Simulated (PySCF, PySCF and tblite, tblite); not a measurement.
# C₇H₁₅N: a path driven as pyramidal inversion, and NMR exchange, part 2 of 2

PySCF and tblite. Atoms count from 0.

## Step 7: Shieldings, saddle of leg 1: CAM-B3LYP/pcSseg-1 in benzene

Job settings and geometry (Å):

```
{"job": {"kind": "nmr", "xc": "CAM-B3LYP", "basis": "pcSseg-1", "solvent": "benzene", "pop": false}, "charge": 0, "multiplicity": 1}
C     -2.181881     0.285786     0.631798
C     -0.826963     0.128690    -0.062157
C     -1.051727     0.135758    -1.587233
C     -0.182742    -1.203090     0.381280
C      1.296112    -1.288981     0.010499
C      2.050942    -0.098657     0.593648
C      1.422257     1.196991     0.069251
N      0.016954     1.223089     0.338398
H     -2.830149    -0.552789     0.391165
H     -2.668228     1.203054     0.306667
H     -2.052885     0.324825     1.711389
H     -1.728067    -0.664218    -1.876866
H     -0.113801     0.005094    -2.117870
H     -1.483790     1.086892    -1.889254
H     -0.270838    -1.280963     1.467536
H     -0.728748    -2.037496    -0.062247
H      1.713524    -2.224030     0.392159
H      1.411179    -1.294531    -1.075080
H      1.976739    -0.120450     1.682908
H      3.106257    -0.140619     0.318659
H      1.620516     1.267487    -1.014736
H      1.887247     2.062606     0.545359
H     -0.381907     1.985553     0.844728
```

The program printed:

```text
coarse grid: 17968 points
cycle   1  E = -330.1813601506  dE =  1.186e+00  |g| = 4.263e-01  |ddm| = 4.086e+00
cycle   2  E = -330.1967786775  dE = -1.542e-02  |g| = 3.788e-01  |ddm| = 6.653e-01
cycle   3  E = -330.2284394736  dE = -3.166e-02  |g| = 4.468e-02  |ddm| = 3.458e-01
cycle   4  E = -330.2287388036  dE = -2.993e-04  |g| = 2.631e-02  |ddm| = 5.571e-02
cycle   5  E = -330.2288863458  dE = -1.475e-04  |g| = 2.870e-03  |ddm| = 2.328e-02
cycle   6  E = -330.2288880478  dE = -1.702e-06  |g| = 6.421e-04  |ddm| = 3.166e-03
final grid: 170032 points
cycle   7  E = -330.2984875246  dE = -5.605e-05  |g| = 5.538e-03  |ddm| = 3.087e-02
cycle   8  E = -330.2984888405  dE = -1.316e-06  |g| = 5.187e-03  |ddm| = 1.059e-02
cycle   9  E = -330.2984954218  dE = -6.581e-06  |g| = 3.623e-04  |ddm| = 4.682e-03
cycle  10  E = -330.2984954449  dE = -2.317e-08  |g| = 2.133e-04  |ddm| = 6.539e-04
cycle  11  E = -330.2984954549  dE = -9.994e-09  |g| = 3.872e-05  |ddm| = 2.056e-04
cycle  12  E = -330.2984954553  dE = -3.362e-10  |g| = 1.140e-05  |ddm| = 5.832e-05
converged SCF energy = -330.2984954553

GIAO shielding tensors (ppm)
atom      isotropic    diamagn.    paramagn.     s11        s22        s33       span
  0 C      150.334     246.001     -95.666    127.677    135.497    187.829     60.152
  1 C      136.317     239.251    -102.934    120.244    137.787    150.920     30.676
  2 C      159.559     246.616     -87.057    124.980    166.648    187.048     62.068
  3 C      142.336     247.253    -104.917    124.647    143.193    159.168     34.521
  4 C      159.313     246.141     -86.828    153.014    159.798    165.128     12.113
  5 C      152.131     246.486     -94.355    137.974    153.734    164.685     26.710
  6 C      141.534     241.792    -100.258    124.192    143.088    157.324     33.132
  7 N      224.721     325.171    -100.450    162.251    251.115    260.797     98.545
  8 H       30.598      30.353       0.246     27.052     28.016     36.728      9.676
  9 H       30.705      30.756      -0.051     27.116     28.322     36.677      9.562
 10 H       30.890      31.083      -0.193     27.119     28.828     36.722      9.603
 11 H       31.166      31.253      -0.087     27.309     28.454     37.735     10.426
 12 H       29.475      31.596      -2.121     24.879     29.660     33.885      9.006
 13 H       31.204      31.105       0.099     27.928     28.458     37.225      9.297
 14 H       30.672      32.715      -2.043     26.072     30.668     35.276      9.205
 15 H       30.438      32.399      -1.961     26.589     29.250     35.474      8.885
 16 H       30.032      29.543       0.489     24.871     27.671     37.555     12.684
 17 H       30.111      31.498      -1.387     26.412     28.982     34.938      8.526
 18 H       30.569      30.514       0.055     27.103     28.116     36.487      9.384
 19 H       30.408      28.963       1.445     26.230     27.641     37.354     11.124
 20 H       28.536      30.147      -1.610     23.224     27.839     34.546     11.322
 21 H       28.848      28.857      -0.009     23.765     27.436     35.344     11.580
 22 H       30.954      35.964      -5.011     22.045     29.624     41.192     19.148
```

Run time: 48 s. Hardware: 1 thread of Arm Neoverse V1, shared host; peak memory 1.2 GiB.

Key values: HOMO -6.94 eV, LUMO 2.34 eV; dipole 0.49 D.

## Step 8: Shieldings, end: CAM-B3LYP/pcSseg-1 in benzene

Job settings and geometry (Å):

```
{"job": {"kind": "nmr", "xc": "CAM-B3LYP", "basis": "pcSseg-1", "solvent": "benzene", "pop": false}, "charge": 0, "multiplicity": 1}
C     -2.191186     0.252384     0.655750
C     -0.818877     0.123982    -0.016022
C     -1.015505     0.187810    -1.541274
C     -0.179933    -1.209741     0.402898
C      1.292233    -1.305442     0.013233
C      2.046434    -0.112560     0.588411
C      1.401670     1.181224     0.101982
N      0.009568     1.205568     0.505925
H     -2.818484    -0.599483     0.406105
H     -2.693051     1.160388     0.327887
H     -2.070551     0.298339     1.734642
H     -1.699374    -0.593434    -1.863465
H     -0.076024     0.058780    -2.071358
H     -1.437248     1.151826    -1.822982
H     -0.255133    -1.291252     1.488866
H     -0.742214    -2.033432    -0.040592
H      1.711767    -2.237976     0.396698
H      1.397886    -1.318762    -1.073493
H      1.992992    -0.142945     1.677662
H      3.096137    -0.138031     0.290590
H      1.541270     1.268017    -0.990174
H      1.893086     2.040992     0.566769
H     -0.409078     2.099101     0.268193
```

The program printed:

```text
coarse grid: 17968 points
cycle   1  E = -330.1896704525  dE =  1.155e+00  |g| = 4.226e-01  |ddm| = 4.082e+00
cycle   2  E = -330.2070013430  dE = -1.733e-02  |g| = 3.623e-01  |ddm| = 6.691e-01
cycle   3  E = -330.2361342671  dE = -2.913e-02  |g| = 4.895e-02  |ddm| = 3.243e-01
cycle   4  E = -330.2365242687  dE = -3.900e-04  |g| = 2.484e-02  |ddm| = 5.428e-02
cycle   5  E = -330.2366531016  dE = -1.288e-04  |g| = 4.290e-03  |ddm| = 2.279e-02
cycle   6  E = -330.2366570860  dE = -3.984e-06  |g| = 6.747e-04  |ddm| = 4.445e-03
final grid: 170032 points
cycle   7  E = -330.3060877980  dE = -5.747e-05  |g| = 5.688e-03  |ddm| = 3.202e-02
cycle   8  E = -330.3060890746  dE = -1.277e-06  |g| = 5.357e-03  |ddm| = 1.068e-02
cycle   9  E = -330.3060961072  dE = -7.033e-06  |g| = 3.723e-04  |ddm| = 4.827e-03
cycle  10  E = -330.3060961316  dE = -2.440e-08  |g| = 2.126e-04  |ddm| = 6.310e-04
cycle  11  E = -330.3060961416  dE = -9.959e-09  |g| = 3.825e-05  |ddm| = 1.987e-04
cycle  12  E = -330.3060961419  dE = -3.124e-10  |g| = 1.156e-05  |ddm| = 4.848e-05
converged SCF energy = -330.3060961419

GIAO shielding tensors (ppm)
atom      isotropic    diamagn.    paramagn.     s11        s22        s33       span
  0 C      148.154     245.486     -97.332    124.082    133.478    186.902     62.820
  1 C      134.288     241.377    -107.089    119.195    134.621    149.047     29.852
  2 C      161.184     247.754     -86.570    130.240    165.939    187.374     57.134
  3 C      144.007     246.847    -102.840    132.382    140.253    159.386     27.004
  4 C      159.963     246.275     -86.312    153.347    160.844    165.697     12.350
  5 C      154.093     245.999     -91.906    147.147    154.193    160.940     13.794
  6 C      139.548     244.335    -104.787    128.463    134.537    155.644     27.181
  7 N      189.113     321.542    -132.429    165.921    180.061    221.358     55.436
  8 H       30.698      30.433       0.265     27.199     28.052     36.842      9.643
  9 H       30.783      30.872      -0.089     27.189     28.500     36.660      9.471
 10 H       30.673      30.561       0.113     26.935     28.570     36.516      9.581
 11 H       31.009      31.452      -0.443     27.269     28.360     37.397     10.128
 12 H       29.588      32.061      -2.473     24.938     29.703     34.122      9.184
 13 H       31.383      31.795      -0.412     28.031     28.499     37.618      9.587
 14 H       30.464      32.439      -1.975     25.908     30.251     35.232      9.324
 15 H       30.474      32.298      -1.825     26.333     29.479     35.609      9.276
 16 H       30.183      29.418       0.765     25.126     27.736     37.688     12.562
 17 H       30.265      31.536      -1.270     26.527     29.058     35.211      8.685
 18 H       30.356      30.201       0.156     26.844     27.677     36.548      9.704
 19 H       30.227      28.755       1.472     25.797     27.542     37.343     11.546
 20 H       28.719      31.102      -2.384     24.444     27.598     34.114      9.671
 21 H       28.857      29.043      -0.186     23.855     27.094     35.623     11.768
 22 H       31.326      34.974      -3.648     22.852     31.329     39.797     16.945
```

Run time: 48 s. Hardware: 1 thread of Arm Neoverse V1, shared host; peak memory 1.3 GiB.

Key values: HOMO -7.61 eV, LUMO 2.28 eV; dipole 1.01 D.

## Step 9: Kinetics and line shapes

Job settings and geometry (Å):

```
{"job": {"smiles": "CC1(C)CCCCN1", "charge": 0, "mult": 1, "motion": "inversion", "what": "nitrogen in a ring", "atoms": [7], "drives": [{"terms": [["t", [22, 6, 1, 7], 0.3333333333333333], ["t", [6, 1, 22, 7], 0.3333333333333333], ["t", [1, 22, 6, 7], 0.3333333333333333]], "neg": true, "n": 8}], "study": "path", "level": {"kind": "nmr", "xc": "CAM-B3LYP", "basis": "pcSseg-1", "solvent": "benzene"}, "fields": [100, 200, 900], "first": 5, "seed": 165, "kind": "path"}, "charge": 0, "multiplicity": 1}
C     -2.212079     0.302847     0.573855
C     -0.830219     0.146109    -0.068524
C     -1.003186     0.149785    -1.590817
C     -0.191700    -1.173775     0.415844
C      1.287961    -1.276275     0.048262
C      2.039088    -0.046199     0.550450
C      1.372560     1.216857    -0.005604
N     -0.036292     1.309645     0.325465
H     -2.865118    -0.513549     0.276118
H     -2.657444     1.243512     0.260998
H     -2.135896     0.302805     1.659914
H     -1.723995    -0.608888    -1.885009
H     -0.068009    -0.051272    -2.103430
H     -1.365671     1.123834    -1.907899
H     -0.284395    -1.224959     1.504908
H     -0.740624    -2.018527    -0.004287
H      1.711883    -2.182928     0.487307
H      1.400273    -1.352052    -1.035014
H      2.007434    -0.020455     1.643609
H      3.085484    -0.084083     0.242742
H      1.469236     1.233633    -1.094150
H      1.865289     2.110818     0.386421
H     -0.129332     1.440101     1.328920
```

The program printed:

```text
stationary points (kcal/mol above the start)
  n  kind          group   xTB      DFT    lowest mode
  0  minimum      C1       0.00     0.00     144.0
  1  saddle       C1       5.28     4.42    -638.9
  2  minimum      C1       0.45    -0.40     140.9

GFN2-xTB energies: T/K, barrier G, reaction G (kcal/mol), k forward, k back (1/s)
 150.00     4.12     0.25   3.16e+06   7.34e+06
 200.00     4.11     0.25   1.36e+08   2.52e+08
 250.00     4.10     0.24   1.36e+09    2.2e+09
 298.15     4.09     0.23    6.2e+09   9.13e+09
 350.00     4.10     0.22   2.02e+10   2.77e+10
 400.00     4.10     0.21   4.78e+10   6.22e+10
 500.00     4.14     0.19   1.62e+11   1.96e+11

CAM-B3LYP/pcSseg-1 + D3(BJ), IEF-PCM benzene energies: T/K, barrier G, reaction G (kcal/mol), k forward, k back (1/s)
 150.00     3.25    -0.60   5.72e+07   7.63e+06
 200.00     3.24    -0.61    1.2e+09    2.6e+08
 250.00     3.23    -0.61   7.76e+09   2.25e+09
 298.15     3.23    -0.62   2.67e+10   9.31e+09
 350.00     3.23    -0.63      7e+10   2.82e+10
 400.00     3.24    -0.64   1.42e+11   6.31e+10
 500.00     3.27    -0.66   3.86e+11   1.98e+11
```

Barriers by level (kcal/mol; entropies in cal/(mol K)). Zero-point and thermal terms come from xTB in every row. ΔG‡ leaves symmetry out; the rate counts one path; effective ΔG‡, where given, is the barrier that would give that rate by Eyring's equation alone:

```tsv
level	ΔE‡	with zero-point	ΔH‡	ΔS‡	ΔG‡ (298 K)	ΔE of reaction	k at 298 K (1/s)	effective ΔG‡
GFN2-xTB	5.28	4.14	4.12	0.1	4.09	0.45	6.2e+09	4.09
CAM-B3LYP/pcSseg-1 + D3(BJ), IEF-PCM benzene	4.41	3.27	3.26	0.1	3.23	-0.40	2.7e+10	3.23
```

Sites that the driver pairs across this motion, and where their lines would merge (no couplings; faster rotations or exchange between molecules can average them sooner):

```tsv
nucleus	sites: shielding (ppm)	proton frequency (MHz)	spread (Hz)	coalescence (K)	lines at 298 K
¹³C	C5: 152.5; C5 (end): 154.1	900	358	not given	–
¹H	H18: 30.72; H18 (end): 30.36	900	324	not given	–
¹³C	C2: 159.8; C2 (end): 161.2	900	310	not given	–
¹H	H14: 30.75; H14 (end): 30.46	900	260	not given	–
¹H	H17: 30.03; H17 (end): 30.27	900	215	not given	–
¹⁵N	N7: 191.2; N7 (end): 189.1	900	192	not given	–
¹H	H22: 31.53; H22 (end): 31.33	900	187	not given	–
¹H	H20: 28.89; H20 (end): 28.72	900	157	not given	–
```

A dash: the driver gave no coalescence for this row (it judged the minor form too scarce).

Rows that set an atom against itself at the end compare its shielding in the two forms.

## Step 10: Summary of results

The summary covers parts 1 to 2.

```
                                              quantity                             value
barrier (CAM-B3LYP/pcSseg-1 + D3(BJ), IEF-PCM benzene)  ΔE‡ 4.4, ΔG‡(298 K) 3.2 kcal/mol
                                    barrier (GFN2-xTB)                  ΔE‡ 5.3 kcal/mol
                                         rate at 298 K                       2.7e+10 s⁻¹
                                       end of the path      -0.4 kcal/mol from the start
```

**Reading.** The barrier is 4.4 kcal/mol at the DFT level (xTB: 5.3); with thermal terms and the count of paths the DFT value gives a rate of 2.7e+10 s⁻¹ at 298 K. An error of 1.4 kcal/mol changes that rate tenfold.
